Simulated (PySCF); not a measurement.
# C₄H₁₀OSe: runs on many settings

Aim: see how C₄H₁₀OSe (`CCC[Se@@](C)=O`) answers to the choice of functional, basis, grid and SCF options.

Computed with PySCF 2.14.0, with density-fitted response routines of our own, on a single molecule, in the gas phase or a continuum. Atoms count from 0, in the outputs and in this text.

### 1 Starting geometry

16 atoms, charge 0, multiplicity 1; geometry from: GFN2-xTB.

Bonds of the start (Å): C0–C1 1.52, C1–C2 1.52, C2–Se3 1.99, Se3–C4 1.97, Se3–O5 1.60, C0–H6 1.09, C0–H7 1.09, C0–H8 1.09, C1–H9 1.09, C1–H10 1.09, C2–H11 1.09, C2–H12 1.09, C4–H13 1.08, C4–H14 1.09, C4–H15 1.09.

### 2 Indirect couplings: B97-2/6-311G**

Job settings and geometry (Å):

```
{"job": {"kind": "j", "xc": "B97-2", "basis": "6-311G**"}, "charge": 0, "multiplicity": 1}
C      2.244570     0.050643    -0.497386
C      1.386258    -0.281233     0.714563
C     -0.016841    -0.680136     0.299243
Se    -0.877860     0.874876    -0.597872
C     -2.712060     0.198105    -0.389083
O     -0.772170     2.045829     0.490083
H      2.325034    -0.805494    -1.164977
H      3.244263     0.349379    -0.193250
H      1.789783     0.880450    -1.046146
H      1.311891     0.601672     1.355960
H      1.840904    -1.087924     1.295368
H     -0.016164    -1.514118    -0.402006
H     -0.638715    -0.916754     1.166142
H     -2.821597    -0.760478    -0.885210
H     -2.913699     0.122304     0.677444
H     -3.381195     0.931822    -0.834284
```

Level: B97-2/6-311G** indirect spin-spin coupling, non-relativistic, gas phase.

Run with:

```console
> OMP_NUM_THREADS=1 python probes_run.py task.json out
```

The driver reads the jobs from task.json and runs them one after another.

The log of the run:

```text
coarse grid: 57952 points
cycle   1  E = -2635.4865830524  dE = -2.164e+00  |g| = 1.979e+00  |ddm| = 3.173e+00
cycle   2  E = -2633.1829644059  dE =  2.304e+00  |g| = 3.297e+00  |ddm| = 5.284e+00
cycle   3  E = -2635.3946283926  dE = -2.212e+00  |g| = 1.250e+00  |ddm| = 5.356e+00
cycle   4  E = -2635.7201213222  dE = -3.255e-01  |g| = 2.979e-01  |ddm| = 1.133e+00
cycle   5  E = -2635.7304853861  dE = -1.036e-02  |g| = 1.652e-01  |ddm| = 3.677e-01
cycle   6  E = -2635.7358687304  dE = -5.383e-03  |g| = 3.102e-02  |ddm| = 1.659e-01
cycle   7  E = -2635.7360932857  dE = -2.246e-04  |g| = 1.222e-02  |ddm| = 3.459e-02
cycle   8  E = -2635.7361293347  dE = -3.605e-05  |g| = 2.442e-03  |ddm| = 1.142e-02
cycle   9  E = -2635.7361306225  dE = -1.288e-06  |g| = 1.004e-03  |ddm| = 2.692e-03
final grid: 122840 points
cycle  10  E = -2635.7361038835  dE =  3.550e-07  |g| = 1.782e-03  |ddm| = 3.914e-03
cycle  11  E = -2635.7361018006  dE =  2.083e-06  |g| = 3.588e-03  |ddm| = 4.793e-03
cycle  12  E = -2635.7361045778  dE = -2.777e-06  |g| = 5.288e-04  |ddm| = 3.409e-03
cycle  13  E = -2635.7361046392  dE = -6.139e-08  |g| = 3.472e-05  |ddm| = 4.554e-04
cycle  14  E = -2635.7361046395  dE = -2.628e-10  |g| = 8.618e-06  |ddm| = 3.374e-05
converged SCF energy = -2635.7361046395

Indirect spin-spin couplings (Hz)
  i      j    bonds     total        FC       PSO       DSO        SD
  0 C    1 C    1     32.984    33.019    -0.252     0.216         -
  0 C    2 C    2     -1.354    -1.173    -0.242     0.060         -
  0 C    4 C    4      0.210     0.265     0.048    -0.104         -
  0 C    6 H    1    114.275   112.343     1.158     0.773         -
  0 C    7 H    1    115.680   113.839     1.128     0.713         -
  0 C    8 H    1    112.487   110.488     1.099     0.900         -
  0 C    9 H    2     -3.447    -3.524     0.127    -0.049         -
  0 C   10 H    2     -3.154    -3.163     0.155    -0.147         -
  0 C   11 H    3      2.757     2.656    -0.037     0.138         -
  0 C   12 H    3      9.007     9.073     0.309    -0.375         -
  0 C   13 H    5     -0.201    -0.084     0.111    -0.228         -
  0 C   15 H    5     -0.293    -0.097     0.186    -0.381         -
  1 C    2 C    1     35.853    36.413    -0.855     0.295         -
  1 C    4 C    3      1.446     1.514     0.029    -0.097         -
  1 C    5 O    3     -0.341    -0.372     0.045    -0.014         -
  1 C    6 H    2     -3.826    -3.907     0.158    -0.076         -
  1 C    7 H    2     -2.780    -2.831     0.154    -0.103         -
  1 C    8 H    2     -3.862    -4.022     0.113     0.047         -
  1 C    9 H    1    119.948   118.184     0.675     1.089         -
  1 C   10 H    1    119.396   117.521     0.898     0.976         -
  1 C   11 H    2     -3.113    -3.205     0.065     0.027         -
  1 C   12 H    2     -2.079    -2.152     0.021     0.052         -
  1 C   14 H    4     -0.258    -0.178     0.095    -0.176         -
  1 C   15 H    4      0.888     1.122     0.231    -0.465         -
  2 C    4 C    2     -0.500    -0.339    -0.172     0.012         -
  2 C    5 O    2     -1.951    -1.479    -0.516     0.044         -
  2 C    6 H    3      2.961     2.854    -0.094     0.202         -
  2 C    7 H    3     11.099    11.118     0.298    -0.317         -
  2 C    8 H    3      2.880     2.781    -0.115     0.214         -
  2 C    9 H    2     -5.669    -5.831    -0.035     0.197         -
  2 C   10 H    2     -1.843    -1.973     0.059     0.071         -
  2 C   11 H    1    126.712   124.789     0.607     1.316         -
  2 C   12 H    1    127.846   125.993     0.529     1.323         -
  2 C   13 H    3      0.299     0.239    -0.123     0.182         -
  2 C   14 H    3      2.765     2.730    -0.145     0.179         -
  2 C   15 H    3      6.475     6.774     0.241    -0.540         -
  4 C    5 O    2     -1.826    -1.862    -0.020     0.056         -
  4 C    6 H    5     -0.158     0.007     0.129    -0.295         -
  4 C    7 H    5     -0.235    -0.052     0.207    -0.390         -
  4 C    9 H    4     -0.443    -0.207     0.138    -0.374         -
  4 C   10 H    4     -0.312    -0.191     0.186    -0.307         -
  4 C   11 H    3     -0.252    -0.244    -0.028     0.020         -
  4 C   12 H    3      4.465     4.365    -0.213     0.313         -
  4 C   13 H    1    124.036   122.061     0.943     1.032         -
  4 C   14 H    1    129.850   128.010     0.773     1.067         -
  4 C   15 H    1    128.115   126.200     0.890     1.025         -
  5 O    8 H    5     -0.217    -0.004    -0.158    -0.055         -
  5 O    9 H    4     -0.468    -0.228     0.090    -0.330         -
  5 O   10 H    4     -0.388    -0.393    -0.135     0.140         -
  5 O   11 H    3      1.130     0.529     0.122     0.479         -
  5 O   12 H    3     -0.245     0.027    -0.307     0.035         -
  5 O   13 H    3      0.635     0.013     0.148     0.474         -
  5 O   14 H    3     -0.317    -0.154    -0.117    -0.046         -
  5 O   15 H    3     -0.088     0.217    -0.417     0.112         -
  6 H    7 H    2    -10.893   -10.862     2.428    -2.459         -
  6 H    8 H    2    -10.039   -10.310     2.168    -1.897         -
  6 H    9 H    3     11.351    11.569     2.299    -2.517         -
  6 H   10 H    3      2.996     2.948     0.440    -0.391         -
  6 H   11 H    4      0.403    -0.180    -1.198     1.781         -
  6 H   12 H    4     -0.314    -0.212     1.186    -1.289         -
  6 H   13 H    6     -0.211     0.007     0.169    -0.387         -
  6 H   14 H    6     -0.472    -0.016     0.648    -1.104         -
  6 H   15 H    6     -0.567     0.005     0.654    -1.226         -
  7 H    8 H    2    -11.571   -11.745     2.232    -2.058         -
  7 H    9 H    3      3.061     2.908     0.279    -0.127         -
  7 H   10 H    3      2.885     2.871     0.396    -0.382         -
  7 H   11 H    4     -0.256    -0.190     1.249    -1.315         -
  7 H   12 H    4      1.895     2.039     1.428    -1.572         -
  7 H   13 H    6     -0.395     0.004     0.729    -1.128         -
  7 H   14 H    6     -0.318     0.106     0.746    -1.170         -
  7 H   15 H    6     -0.523     0.021     0.793    -1.337         -
  8 H    9 H    3      3.637     3.240     0.034     0.363         -
  8 H   10 H    3     11.240    11.439     2.284    -2.483         -
  8 H   12 H    4     -0.569    -0.263     1.277    -1.583         -
  8 H   13 H    6     -0.779    -0.026     0.439    -1.193         -
  8 H   14 H    6     -0.909     0.050     0.712    -1.670         -
  8 H   15 H    6     -1.034    -0.029     0.586    -1.591         -
  9 H   10 H    2    -11.815   -12.010     1.958    -1.763         -
  9 H   11 H    3     10.792    10.949     2.181    -2.338         -
  9 H   12 H    3      3.179     2.709     0.050     0.420         -
  9 H   13 H    5     -0.614    -0.002     0.788    -1.401         -
  9 H   15 H    5     -0.725     0.092     0.821    -1.638         -
 10 H   11 H    3      2.850     2.610     0.411    -0.171         -
 10 H   12 H    3      3.209     2.905     0.156     0.148         -
 10 H   13 H    5     -0.186     0.044     0.592    -0.822         -
 10 H   15 H    5      0.437     0.974     0.960    -1.498         -
 11 H   12 H    2     -8.486    -9.212     1.990    -1.264         -
 11 H   13 H    4      0.749     0.238    -0.898     1.409         -
 11 H   15 H    4     -1.092    -0.481     0.977    -1.588         -
 12 H   13 H    4      0.214    -0.167    -0.395     0.776         -
 12 H   14 H    4      0.617    -0.272    -1.605     2.494         -
 12 H   15 H    4     -0.555    -0.163     0.950    -1.342         -
 13 H   14 H    2     -8.875    -9.443     2.500    -1.931         -
 13 H   15 H    2    -10.174   -10.767     2.518    -1.925         -
 14 H   15 H    2     -9.894   -10.537     2.371    -1.729         -
```

Wall time 39 s (1 thread of Arm Neoverse V1, shared host); peak memory 0.93 GiB.

This basis has no tight s functions, so the Fermi-contact terms are rough.

Couplings of 1 Hz or more, nine at most for each number of bonds, with means over like pairs (isotopes 13C, 1H, 17O):

```csv
pair,bonds,J (Hz),Fermi contact (Hz),dihedral (°)
C2–H12,1,127.8,126.0,–
C4–H13,1,127.3,125.4,–
C2–H11,1,126.7,124.8,–
C1–H9,1,119.9,118.2,–
C1–H10,1,119.4,117.5,–
C0–H6,1,114.1,112.2,–
C1–C2,1,35.9,36.4,–
C0–C1,1,33.0,33.0,–
H9–H10,2,-11.8,-12.0,–
H6–H7,2,-10.8,-11.0,–
H13–H14,2,-9.6,-10.2,–
H11–H12,2,-8.5,-9.2,–
C2–H9,2,-5.7,-5.8,–
C1–H6,2,-3.5,-3.6,–
C0–H9,2,-3.4,-3.5,–
C0–H10,2,-3.2,-3.2,–
C1–H11,2,-3.1,-3.2,–
H9–H11,3,10.8,10.9,176
C0–H12,3,9.0,9.1,-180
H6–H9,3,6.0,5.9,–
H6–H10,3,5.7,5.8,–
C2–H6,3,5.6,5.6,–
C4–H12,3,4.5,4.4,-42
H10–H12,3,3.2,2.9,58
C2–H13,3,3.2,3.2,–
H9–H12,3,3.2,2.7,-60
```

The spin-dipole term was not solved, so all couplings lack that part.

The response was solved for the nuclei of C, H alone, so couplings that need other nuclei can be missing.

Quadrupole couplings from the field gradients of the same density:

```csv
atom,isotope,eQq/h (MHz),η
O5,17O,-11.4,0.31
```

### 3 NMR shieldings: KT2/pcSseg-1 in acetonitrile

The job, as its differences from that of step 2:

```diff
@@ -1,2 +1,2 @@
-{"job": {"kind": "j", "xc": "B97-2", "basis": "6-311G**"}, "charge": 0, "multiplicity": 1}
+{"job": {"kind": "nmr", "xc": "KT2", "basis": "pcSseg-1", "solvent": "acetonitrile", "pop": false}, "charge": 0, "multiplicity": 1}
 C      2.244570     0.050643    -0.497386
```

With the program's defaults for keys left out, this is: GIAO KT2/pcSseg-1 NMR shielding, non-relativistic, IEF-PCM acetonitrile.

The log of the run:

```text
coarse grid: 57952 points
cycle   1  E = -2647.8132204618  dE = -3.317e-01  |g| = 1.240e+00  |ddm| = 3.679e+00
cycle   2  E = -2645.3311245917  dE =  2.482e+00  |g| = 3.102e+00  |ddm| = 5.580e+00
cycle   3  E = -2647.9449388243  dE = -2.614e+00  |g| = 7.412e-01  |ddm| = 5.435e+00
cycle   4  E = -2648.0706192320  dE = -1.257e-01  |g| = 2.645e-01  |ddm| = 9.014e-01
cycle   5  E = -2648.0869442299  dE = -1.632e-02  |g| = 7.399e-02  |ddm| = 3.177e-01
cycle   6  E = -2648.0878593314  dE = -9.151e-04  |g| = 3.324e-02  |ddm| = 1.107e-01
cycle   7  E = -2648.0880971396  dE = -2.378e-04  |g| = 8.174e-03  |ddm| = 3.154e-02
cycle   8  E = -2648.0881118269  dE = -1.469e-05  |g| = 2.861e-03  |ddm| = 1.054e-02
cycle   9  E = -2648.0881137345  dE = -1.908e-06  |g| = 7.348e-04  |ddm| = 3.158e-03
final grid: 122840 points
cycle  10  E = -2648.0881025590  dE =  2.797e-07  |g| = 1.495e-03  |ddm| = 3.135e-03
cycle  11  E = -2648.0881001799  dE =  2.379e-06  |g| = 3.571e-03  |ddm| = 4.768e-03
cycle  12  E = -2648.0881030487  dE = -2.869e-06  |g| = 5.704e-04  |ddm| = 3.527e-03
cycle  13  E = -2648.0881031195  dE = -7.075e-08  |g| = 5.114e-05  |ddm| = 5.250e-04
cycle  14  E = -2648.0881031201  dE = -5.798e-10  |g| = 1.450e-05  |ddm| = 5.618e-05
converged SCF energy = -2648.0881031201

GIAO shielding tensors (ppm)
atom      isotropic    diamagn.    paramagn.     s11        s22        s33       span
  0 C      169.330     249.578     -80.248    157.571    167.145    183.275     25.704
  1 C      165.098     249.333     -84.236    152.084    165.109    178.100     26.016
  2 C      124.126     254.063    -129.937     97.848    118.017    156.513     58.665
  3 Se     940.565    2999.847   -2059.282    594.450    676.850   1550.395    955.945
  4 C      146.275     250.919    -104.644    113.252    136.848    188.724     75.472
  5 O      278.736     406.371    -127.635     80.225    319.502    436.480    356.256
  6 H       30.659      29.997       0.662     26.861     28.249     36.867     10.006
  7 H       30.370      28.066       2.303     25.881     27.280     37.949     12.068
  8 H       30.082      31.151      -1.069     24.137     32.105     34.002      9.865
  9 H       29.459      32.268      -2.810     25.114     29.438     33.824      8.711
 10 H       29.535      29.797      -0.262     23.927     27.786     36.893     12.966
 11 H       28.933      32.868      -3.935     24.596     28.255     33.947      9.351
 12 H       28.746      33.108      -4.362     23.268     29.437     33.534     10.266
 13 H       29.344      29.804      -0.461     24.825     26.432     36.775     11.950
 14 H       29.570      30.103      -0.533     25.937     27.801     34.973      9.036
 15 H       28.809      27.866       0.943     24.697     26.219     35.510     10.813
```

It took 19 s on 1 thread of Arm Neoverse V1, shared host; peak memory 0.83 GiB.

Shifts follow as δ = σ(reference) − σ, with reference shieldings (ppm) from runs at the same level and on the same kind of geometry: ¹H TMS 31.60, ¹³C TMS 186.5. The references are single molecules in the same continuum. Atoms listed in one row are averaged.

```csv
atoms,environment,σ (ppm),δ (ppm)
C2,sp3 CH2 bonded to Se,124.1,62.3
C4,methyl carbon bonded to Se,146.3,40.2
C1,sp3 CH2,165.1,21.4
C0,methyl carbon,169.3,17.1
H12,hydrogen on an sp3 CH2 bonded to Se,28.75,2.85
H11,hydrogen on an sp3 CH2 bonded to Se,28.93,2.66
"H13, H14, H15",hydrogen on a methyl carbon bonded to Se,29.24,2.36
H9,hydrogen on an sp3 CH2,29.46,2.14
H10,hydrogen on an sp3 CH2,29.54,2.06
"H6, H7, H8",hydrogen on a methyl carbon,30.37,1.23
Se3,"selenium bonded to 2 C, O",941,–
O5,oxygen bonded to Se,278.7,–
```

### 4 Spin-spin couplings: PBE0/def2-SVPD

The job, as its differences from that of step 3:

```diff
@@ -1,2 +1,2 @@
-{"job": {"kind": "nmr", "xc": "KT2", "basis": "pcSseg-1", "solvent": "acetonitrile", "pop": false}, "charge": 0, "multiplicity": 1}
+{"job": {"kind": "j", "xc": "PBE0", "basis": "def2-SVPD", "scf": {"conv": 1e-07}}, "charge": 0, "multiplicity": 1}
 C      2.244570     0.050643    -0.497386
```

Method: PBE0/def2-SVPD indirect spin-spin coupling, non-relativistic, gas phase.

The log of the run:

```text
final grid: 122840 points
cycle   1  E = -2633.9675871870  dE = -2.450e-01  |g| = 9.439e-01  |ddm| = 5.118e+00
cycle   2  E = -2632.4480359563  dE =  1.520e+00  |g| = 2.700e+00  |ddm| = 3.728e+00
cycle   3  E = -2634.1359017197  dE = -1.688e+00  |g| = 2.961e-01  |ddm| = 3.140e+00
cycle   4  E = -2634.1525196556  dE = -1.662e-02  |g| = 1.632e-01  |ddm| = 5.763e-01
cycle   5  E = -2634.1588757997  dE = -6.356e-03  |g| = 2.310e-02  |ddm| = 2.192e-01
cycle   6  E = -2634.1589990369  dE = -1.232e-04  |g| = 9.100e-03  |ddm| = 4.251e-02
cycle   7  E = -2634.1590198190  dE = -2.078e-05  |g| = 2.076e-03  |ddm| = 1.352e-02
cycle   8  E = -2634.1590208705  dE = -1.052e-06  |g| = 6.250e-04  |ddm| = 4.020e-03
cycle   9  E = -2634.1590209670  dE = -9.657e-08  |g| = 1.798e-04  |ddm| = 1.163e-03
converged SCF energy = -2634.1590209670

Indirect spin-spin couplings (Hz)
  i      j    bonds     total        FC       PSO       DSO        SD
  0 C    1 C    1     73.866    73.787    -0.139     0.218         -
  0 C    2 C    2     -4.493    -4.338    -0.216     0.061         -
  0 C    4 C    4      0.563     0.629     0.037    -0.103         -
  0 C    6 H    1    157.307   155.525     1.011     0.770         -
  0 C    7 H    1    161.005   159.310     0.985     0.710         -
  0 C    8 H    1    156.016   154.143     0.977     0.896         -
  0 C    9 H    2     -7.582    -7.686     0.150    -0.047         -
  0 C   10 H    2     -6.925    -6.946     0.165    -0.144         -
  0 C   11 H    3      3.216     3.083    -0.005     0.138         -
  0 C   12 H    3     11.141    11.246     0.269    -0.373         -
  0 C   13 H    5     -0.250    -0.113     0.090    -0.228         -
  0 C   15 H    5     -0.372    -0.136     0.145    -0.381         -
  1 C    2 C    1     80.059    80.487    -0.724     0.296         -
  1 C    4 C    3      2.849     2.929     0.017    -0.097         -
  1 C    5 O    3     -0.733    -0.762     0.042    -0.014         -
  1 C    6 H    2     -7.442    -7.529     0.162    -0.075         -
  1 C    7 H    2     -5.827    -5.892     0.169    -0.104         -
  1 C    8 H    2     -7.490    -7.673     0.135     0.048         -
  1 C    9 H    1    166.407   164.685     0.639     1.083         -
  1 C   10 H    1    167.679   165.886     0.820     0.973         -
  1 C   11 H    2     -6.417    -6.526     0.080     0.029         -
  1 C   12 H    2     -4.673    -4.777     0.051     0.052         -
  1 C   14 H    4     -0.328    -0.233     0.081    -0.176         -
  1 C   15 H    4      1.081     1.366     0.180    -0.464         -
  2 C    4 C    2     -0.369    -0.216    -0.167     0.013         -
  2 C    5 O    2    -11.378   -10.944    -0.478     0.044         -
  2 C    6 H    3      3.425     3.289    -0.065     0.201         -
  2 C    7 H    3     13.634    13.683     0.266    -0.316         -
  2 C    8 H    3      3.469     3.343    -0.089     0.215         -
  2 C    9 H    2     -9.912   -10.107    -0.004     0.198         -
  2 C   10 H    2     -5.408    -5.605     0.129     0.068         -
  2 C   11 H    1    174.095   172.243     0.545     1.307         -
  2 C   12 H    1    173.552   171.750     0.489     1.314         -
  2 C   13 H    3      0.382     0.306    -0.106     0.182         -
  2 C   14 H    3      3.701     3.649    -0.127     0.179         -
  2 C   15 H    3      8.314     8.678     0.175    -0.539         -
  4 C    5 O    2    -12.735   -12.750    -0.039     0.054         -
  4 C    6 H    5     -0.214    -0.020     0.100    -0.293         -
  4 C    7 H    5     -0.308    -0.086     0.167    -0.389         -
  4 C    8 H    5     -0.249     0.215     0.074    -0.538         -
  4 C    9 H    4     -0.536    -0.265     0.102    -0.373         -
  4 C   10 H    4     -0.358    -0.207     0.155    -0.306         -
  4 C   11 H    3     -0.232    -0.235    -0.018     0.022         -
  4 C   12 H    3      5.237     5.097    -0.175     0.314         -
  4 C   13 H    1    170.259   168.418     0.815     1.026         -
  4 C   14 H    1    174.692   172.966     0.668     1.058         -
  4 C   15 H    1    175.681   173.870     0.794     1.017         -
  5 O    8 H    5     -0.217    -0.014    -0.146    -0.056         -
  5 O    9 H    4     -0.336    -0.101     0.095    -0.330         -
  5 O   10 H    4     -0.663    -0.690    -0.113     0.140         -
  5 O   11 H    3      0.438    -0.165     0.125     0.477         -
  5 O   12 H    3      0.008     0.256    -0.281     0.033         -
  5 O   13 H    3     -0.554    -1.193     0.166     0.472         -
  5 O   14 H    3     -0.493    -0.343    -0.102    -0.047         -
  5 O   15 H    3      0.585     0.825    -0.351     0.111         -
  6 H    7 H    2    -13.176   -12.863     2.149    -2.462         -
  6 H    8 H    2    -12.675   -12.717     1.941    -1.898         -
  6 H    9 H    3     10.256    10.807     1.965    -2.516         -
  6 H   10 H    3      2.922     2.865     0.454    -0.397         -
  6 H   11 H    4      0.590    -0.210    -0.976     1.776         -
  6 H   12 H    4     -0.398    -0.153     1.044    -1.290         -
  6 H   13 H    6     -0.243     0.006     0.140    -0.388         -
  6 H   14 H    6     -0.579    -0.012     0.538    -1.105         -
  6 H   15 H    6     -0.698     0.002     0.526    -1.226         -
  7 H    8 H    2    -13.938   -13.866     1.988    -2.060         -
  7 H    9 H    3      2.672     2.485     0.319    -0.133         -
  7 H   10 H    3      2.637     2.608     0.417    -0.388         -
  7 H   11 H    4     -0.340    -0.139     1.115    -1.316         -
  7 H   12 H    4      1.399     1.720     1.251    -1.572         -
  7 H   13 H    6     -0.507     0.004     0.617    -1.128         -
  7 H   14 H    6     -0.457     0.080     0.633    -1.170         -
  7 H   15 H    6     -0.665     0.016     0.657    -1.337         -
  8 H    9 H    3      3.400     2.923     0.120     0.357         -
  8 H   10 H    3     10.241    10.765     1.957    -2.481         -
  8 H   12 H    4     -0.648    -0.162     1.097    -1.584         -
  8 H   13 H    6     -0.898    -0.010     0.306    -1.193         -
  8 H   14 H    6     -1.113     0.034     0.524    -1.671         -
  8 H   15 H    6     -1.206    -0.009     0.393    -1.591         -
  9 H   10 H    2    -14.193   -14.142     1.714    -1.765         -
  9 H   11 H    3      9.742    10.224     1.856    -2.338         -
  9 H   12 H    3      2.992     2.446     0.133     0.413         -
  9 H   13 H    5     -0.759    -0.006     0.648    -1.401         -
  9 H   15 H    5     -0.877     0.108     0.654    -1.638         -
 10 H   11 H    3      3.033     2.772     0.438    -0.177         -
 10 H   12 H    3      2.956     2.588     0.226     0.142         -
 10 H   13 H    5     -0.265     0.043     0.515    -0.823         -
 10 H   15 H    5      0.172     0.866     0.804    -1.498         -
 11 H   12 H    2    -11.166   -11.684     1.787    -1.269         -
 11 H   13 H    4      0.889     0.210    -0.726     1.404         -
 11 H   14 H    4     -0.222    -0.139     0.355    -0.438         -
 11 H   15 H    4     -1.264    -0.484     0.808    -1.588         -
 12 H   13 H    4      0.354    -0.135    -0.281     0.770         -
 12 H   14 H    4      0.791    -0.353    -1.345     2.488         -
 12 H   15 H    4     -0.700    -0.167     0.809    -1.343         -
 13 H   14 H    2    -11.498   -11.819     2.257    -1.935         -
 13 H   15 H    2    -12.337   -12.711     2.304    -1.930         -
 14 H   15 H    2    -12.095   -12.539     2.176    -1.733         -
```

Wall time 48 s (1 thread of Arm Neoverse V1, shared host); peak memory 0.99 GiB.

This basis has no tight s functions, so the Fermi-contact terms are rough.

This run: J(C2,H11) 174.1 Hz, J(C2,H12) 173.6 Hz, J(C4,H13) 173.5 Hz (means over like pairs).

(Continued in part 2 of 2.)
